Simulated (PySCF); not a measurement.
# InH3 (SMILES [InH3]): CCSDTQ/LANL2DZ (core potential)

Aim: the energy change on altering one bond length of InH3 at CCSDTQ/LANL2DZ (core potential), from 2 runs. The job is set up through a Python script.

Program for the calculation: PySCF 2.14.0.

7 further runs of the same task are left out: 7 set aside as unsound or not needed.

**1. The molecule**

The species is InH3 (4 atoms), meant as a singlet with charge 0. SMILES: `[InH3]`. Geometry: relaxed at PBE0-D4/def2-TZVP.

Bond lengths: In1–H2 1.724 Å, In1–H3 1.724 Å, In1–H4 1.724 Å. Angles: H2–In1–H3 120.0°, H2–In1–H4 120.0°, H3–In1–H4 120.0°.

**2. A single-point energy at CCSDTQ/LANL2DZ (core potential)**

Input file mol.xyz:

```xyz
4
H3In
In     0.013900    -0.015100    -0.005100
H      0.415500     1.516000     0.678200
H     -1.095600    -0.107300    -1.321400
H      0.721800    -1.454000     0.628000
```

Input file input.py:

```python
# [InH3]
from pyscf import gto, cc

molecule = gto.M(
    atom='mol.xyz',
    basis='lanl2dz',
    ecp={'In': 'lanl2dz'},
    max_memory=1860,
    verbose=3,
    charge=0,
)

mf = molecule.RHF()
mf.conv_tol = 1e-10
mf.kernel()
if not mf.converged:
    mf = mf.newton().run(mf.mo_coeff, mf.mo_occ)

mycc = cc.CCSDTQ(mf)
mycc.kernel()
e_final = mycc.e_tot
print('Final energy', e_final)
```

Run with:

```console
$ OMP_NUM_THREADS=1 python input.py
```

Log:

```text
converged SCF energy = -3.47752605334493
_make_eris_incore_RCCSDTQ

WARN: A large `blksize` is being used, which may cause large memory consumption
      for storing contraction intermediates. If memory is sufficient, consider using
      `pyscf.cc.rccsdtq_highm.RCCSDTQ` instead.

RCCSDTQ converged
E(RCCSDTQ) = -3.53520211956241   E_corr = -0.05767606621747826
E_corr(same-spin) = -0.00144780318333085
E_corr(oppo-spin) = -0.0562282630341474
Final energy -3.5352021195624097
```

Run time: 48 s. Hardware: 1 thread of Intel Xeon Platinum 8259CL at 2.50GHz (Skylake/Cascade Lake), shared host; peak memory 0.19 GiB.

**3. The distorted shape at the same level**

Input file run.py:

```python
from pyscf import gto, scf, cc

system = gto.M(
    atom=[
    ('In', (-0.552419, 1.136018, -0.511579)),
    ('H', (-0.150819, 2.667118, 0.171721)),
    ('H', (-1.661919, 1.043818, -1.827879)),
    ('H', (0.721800, -1.454000, 0.628000)),
],
    basis='lanl2dz',
    max_memory=1860,
    ecp={'In': 'lanl2dz'},
    verbose=3,
)

mf = scf.RHF(system)
mf.conv_tol = 1e-10
mf.kernel()
if not mf.converged:
    mf = mf.newton().run(mf.mo_coeff, mf.mo_occ)

mycc = cc.CCSDTQ(mf)
mycc.kernel()
etot = mycc.e_tot
print('E(%s) = %.9f' % ('CCSDTQ', etot))
```

Run with:

```console
$ OMP_NUM_THREADS=1 python run.py
```

Log:

```text
converged SCF energy = -3.35375202002963
_make_eris_incore_RCCSDTQ

WARN: A large `blksize` is being used, which may cause large memory consumption
      for storing contraction intermediates. If memory is sufficient, consider using
      `pyscf.cc.rccsdtq_highm.RCCSDTQ` instead.

RCCSDTQ converged
E(RCCSDTQ) = -3.45397970457815   E_corr = -0.100227684548518
E_corr(same-spin) = -0.00156529802856883
E_corr(oppo-spin) = -0.0986623865199492
E(CCSDTQ) = -3.453979705
```

Wall time 54 s (1 thread of Intel Xeon Platinum 8259CL at 2.50GHz (Skylake/Cascade Lake), shared host); peak memory 0.18 GiB.

**4. Outcome**

At CCSDTQ/LANL2DZ (core potential):

| quantity | value |
| --- | --- |
| first shape: total energy | -3.53520 Eh |
| first shape: dipole moment (Hartree–Fock density) | 0.00 D |
| first shape: HOMO energy (Hartree–Fock orbitals) | -11.13 eV |
| first shape: LUMO energy (Hartree–Fock orbitals) | 0.52 eV |
| first shape: HOMO–LUMO gap (Hartree–Fock orbitals) | 11.65 eV |
| first shape: correlation energy | -57.7 mEh |
| first shape: T1 diagnostic | 0.012 |
| distorted shape: total energy | -3.45398 Eh |
| distorted shape: dipole moment (Hartree–Fock density) | 2.40 D |
| distorted shape: HOMO energy (Hartree–Fock orbitals) | -7.99 eV |
| distorted shape: LUMO energy (Hartree–Fock orbitals) | 0.04 eV |
| distorted shape: HOMO–LUMO gap (Hartree–Fock orbitals) | 8.03 eV |
| distorted shape: correlation energy | -100.2 mEh |
| distorted shape: T1 diagnostic | 0.043 |
| energy change with the In1–H4 bond stretched from 1.724 to 3.103 Å | 2.210 eV |

**Reading.** With the In1–H4 bond stretched from 1.724 to 3.103 Å the energy rises by 2.21 eV (213 kJ/mol). The first shape isn't relaxed at this level, so the change isn't measured from a minimum.
